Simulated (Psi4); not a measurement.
**M06-L/cc-pVDZ run of CH3Cl3Si (methyltrichlorosilane)**

What is the energy change on altering one bond length of CH3Cl3Si (methyltrichlorosilane) at M06-L/cc-pVDZ? 

The calculation is run with Psi4 1.11.

3 further runs of the same task are left out: 1 that didn't finish, 2 set aside as unsound or not needed.

### Step 1. The structure to begin with

CH3Cl3Si has 8 atoms, charge 0, and is taken as a singlet. SMILES: `C[Si](Cl)(Cl)Cl`. The coordinates come from a PBE0-D4/def2-TZVP relaxation.

Bond lengths: C1–Si2 1.841 Å, Si2–Cl3 2.039 Å, Si2–Cl4 2.039 Å, Si2–Cl5 2.039 Å, C1–H6 1.092 Å, C1–H7 1.092 Å, C1–H8 1.092 Å. Some angles: C1–Si2–Cl3 110.7°, C1–Si2–Cl4 110.7°, C1–Si2–Cl5 110.6°, Cl3–Si2–Cl4 108.3°, Cl3–Si2–Cl5 108.3°, Cl4–Si2–Cl5 108.3°, Si2–C1–H6 110.0°, Si2–C1–H7 110.0°, Si2–C1–H8 110.0°, H6–C1–H7 109.0°.

### Step 2. The energy at M06-L/cc-pVDZ

File ch3cl3si.py:

```python
import psi4

psi4.set_memory(1600000000)
psi4.set_num_threads(1)
psi4.set_output_file('run.log', False)

geom = psi4.geometry("""
0 1
C
Si 1 1.84066
Cl 2 2.038792 1 110.65057
Cl 2 2.038784 1 110.65206 3 120.00353
Cl 2 2.038879 1 110.64618 3 -119.99857
H 1 1.091836 2 109.96661 4 59.96902
H 1 1.091886 6 108.97412 2 -120.60704
H 1 1.091868 6 108.96984 7 -118.79801
symmetry c1
""")

options = {'basis': 'cc-pVDZ', 'reference': 'rks', 'puream': True, 'e_convergence': 1e-09, 'd_convergence': 1e-08, 'scf_type': 'pk', 'dft_radial_points': 99, 'dft_spherical_points': 590}
psi4.set_options(options)

e, wfn = psi4.energy('m06-l', molecule=geom, return_wfn=True)
psi4.oeprop(wfn, 'QUADRUPOLE', 'DIPOLE', 'MAYER_INDICES')
print(f'total energy {e:.8f} hartree = {e * 27.211386:.5f} eV')
```

Launch:

```bash
python ch3cl3si.py
```

run.log:

```text
[...]
  Running in c1 symmetry.
[...]
  Nuclear repulsion =  440.297365594422615
[...]
  Multiplicity = 1
[...]
  Nalpha       = 37
  Nbeta        = 37
[...]
    Number of basis functions: 101
[...]
   @RKS iter   1: -1709.92428732411736    1.40148e-01   6.71625e-03 ADIIS/DIIS
[...]
   @RKS iter  11: -1710.17369616529550   -6.82121e-13   3.52828e-09 DIIS
[...]
    Orbital Energies [Eh]
    ---------------------
    Doubly Occupied:
       1A   -101.199504     2A   -101.199497     3A   -101.199478
       4A    -65.952485     5A    -10.076130     6A     -9.423421
       7A     -9.423406     8A     -9.423392     9A     -7.128767
      10A     -7.128765    11A     -7.128750    12A     -7.121708
      13A     -7.121705    14A     -7.121688    15A     -7.121636
      16A     -7.121635    17A     -7.121618    18A     -5.351242
      19A     -3.662044    20A     -3.662043    21A     -3.657704
      22A     -0.840016    23A     -0.802915    24A     -0.802910
      25A     -0.697631    26A     -0.502506    27A     -0.420887
      28A     -0.420886    29A     -0.384867    30A     -0.384863
      31A     -0.381593    32A     -0.332976    33A     -0.332969
      34A     -0.309798    35A     -0.309797    36A     -0.305304
[...]
  @RKS Final Energy: -1710.17369616529550
   => Energetics <=
    Nuclear Repulsion Energy =            440.2973655944226152
    One-Electron Energy =               -3238.3998170636346003
    Two-Electron Energy =                1200.3351161753098495
    DFT Exchange-Correlation Energy =    -112.4063608713932183
    Empirical Dispersion Energy =           0.0000000000000000
    VV10 Nonlocal Energy =                  0.0000000000000000
    Total Energy =                      -1710.1736961652954960
[...]
 Multipole Moments:
 ------------------------------------------------------------------------------------
     Multipole            Electronic (a.u.)      Nuclear  (a.u.)        Total (a.u.)
 ------------------------------------------------------------------------------------
 L = 1.  Multiply by 2.5417464519 to convert [e a0] to [Debye]
 Dipole X            :         -0.0000321            0.0002261            0.0001940
 Dipole Y            :         -0.0001366            0.0000107           -0.0001259
 Dipole Z            :          7.3391404           -8.2275239           -0.8883834
 Magnitude           :                                                    0.8883835
 L = 2.  Multiply by 1.3450342976 to convert [e a0^2] to [Debye ang]
 Quadrupole XX       :       -380.6036499          337.0915422          -43.5121077
 Quadrupole XY       :          0.0068052           -0.0064965            0.0003087
[...]
```

The script printed:

```text
total energy -1710.17369617 hartree = -46536.19657 eV
```

It took 46 s on 1 thread of Intel Xeon 6975P-C (Granite Rapids), shared host; peak memory 0.86 GiB.

### Step 3. The distorted shape at the same level

File ch3cl3si.in:

```
memory 1600 MB

molecule {
  0 1
  C
  Si 1 1.84066
  Cl 2 2.038792 1 110.65057
  Cl 2 3.6698 1 110.65207 3 120.00353
  Cl 2 2.038879 1 110.64618 3 -119.99857
  H 1 1.091836 2 109.96661 3 -60.0345
  H 1 1.091886 6 108.97412 2 -120.60704
  H 1 1.091868 6 108.96984 7 -118.79801
  symmetry c1
  no_reorient
  no_com
}

set basis cc-pVDZ
set puream true
set e_convergence 1e-09
set d_convergence 1e-08
set scf_type pk
set dft_radial_points 99
set dft_spherical_points 590

result, w = energy('m06-l', return_wfn=True)
oeprop(w, 'DIPOLE', 'QUADRUPOLE', 'MAYER_INDICES', title='M06-L')
```

Launch:

```bash
psi4 -i ch3cl3si.in -o ch3cl3si.out -n 1
```

ch3cl3si.out:

```text
[...]
  Running in c1 symmetry.
[...]
  Nuclear repulsion =  377.672283371817059
[...]
  Multiplicity = 1
[...]
  Nalpha       = 37
  Nbeta        = 37
[...]
    Number of basis functions: 101
[...]
   @RKS iter   1: -1709.69398425459531   -4.24741e-02   7.15720e-03 ADIIS/DIIS
[...]
   @RKS iter  16: -1710.03627595832677   -4.45652e-11   6.95723e-09 DIIS
[...]
    Orbital Energies [Eh]
    ---------------------
    Doubly Occupied:
       1A   -101.245419     2A   -101.245407     3A   -101.122072
       4A    -65.998437     5A    -10.120057     6A     -9.468608
       7A     -9.468587     8A     -9.338087     9A     -7.174215
      10A     -7.174200    11A     -7.167312    12A     -7.167298
      13A     -7.166380    14A     -7.166366    15A     -7.045903
      16A     -7.036292    17A     -7.036278    18A     -5.394989
      19A     -3.706691    20A     -3.705455    21A     -3.701591
      22A     -0.869928    23A     -0.844128    24A     -0.738451
      25A     -0.681414    26A     -0.532994    27A     -0.455681
      28A     -0.446043    29A     -0.420353    30A     -0.413200
      31A     -0.382674    32A     -0.356689    33A     -0.353239
      34A     -0.344075    35A     -0.248927    36A     -0.217205
[...]
  @RKS Final Energy: -1710.03627595832677
   => Energetics <=
    Nuclear Repulsion Energy =            377.6722833718170591
    One-Electron Energy =               -3112.3999126302132936
    Two-Electron Energy =                1136.9127105026541358
    DFT Exchange-Correlation Energy =    -112.2213572025848975
    Empirical Dispersion Energy =           0.0000000000000000
    VV10 Nonlocal Energy =                  0.0000000000000000
    Total Energy =                      -1710.0362759583267689
[...]
 Multipole Moments:
 ------------------------------------------------------------------------------------
     Multipole            Electronic (a.u.)      Nuclear  (a.u.)        Total (a.u.)
 ------------------------------------------------------------------------------------
 L = 1.  Multiply by 2.5417464519 to convert [e a0] to [Debye]
 Dipole X            :         -0.8933307           -1.2371591           -2.1304898
 Dipole Y            :         -0.5159357           -0.7144957           -1.2304314
 Dipole Z            :          6.9458069           -8.7660800           -1.8202730
 Magnitude           :                                                    3.0604480
 L = 2.  Multiply by 1.3450342976 to convert [e a0^2] to [Debye ang]
 Quadrupole XX       :       -735.5335331          683.9284972          -51.6050358
 Quadrupole XY       :       -205.7385968          200.2637696           -5.4748272
[...]
```

Wall time 49 s (1 thread of Intel Xeon 6975P-C (Granite Rapids), shared host); peak memory 0.86 GiB.

### Step 4. What came out

Level: M06-L/cc-pVDZ.

| quantity | value |
| --- | --- |
| first shape: total energy | -1710.17370 Eh |
| first shape: dipole moment | 2.26 D |
| first shape: HOMO energy | -8.14 eV |
| first shape: LUMO energy | -0.31 eV |
| first shape: HOMO–LUMO gap | 7.83 eV |
| distorted shape: total energy | -1710.03628 Eh |
| distorted shape: dipole moment | 7.78 D |
| distorted shape: HOMO energy | -5.91 eV |
| distorted shape: LUMO energy | -5.39 eV |
| distorted shape: HOMO–LUMO gap | 0.51 eV |
| energy change with the Si2–Cl4 bond stretched from 2.039 to 3.670 Å | 3.739 eV |

What this shows: One bond (distorted shape) is far stretched, which a spin-restricted single reference describes badly; a broken-symmetry solution may lie lower. With the Si2–Cl4 bond stretched from 2.039 to 3.670 Å the energy rises by 3.74 eV (86 kcal/mol). The first shape isn't relaxed at this level, so the change isn't measured from a minimum. A restricted reference can't describe the breaking bond well at this length.
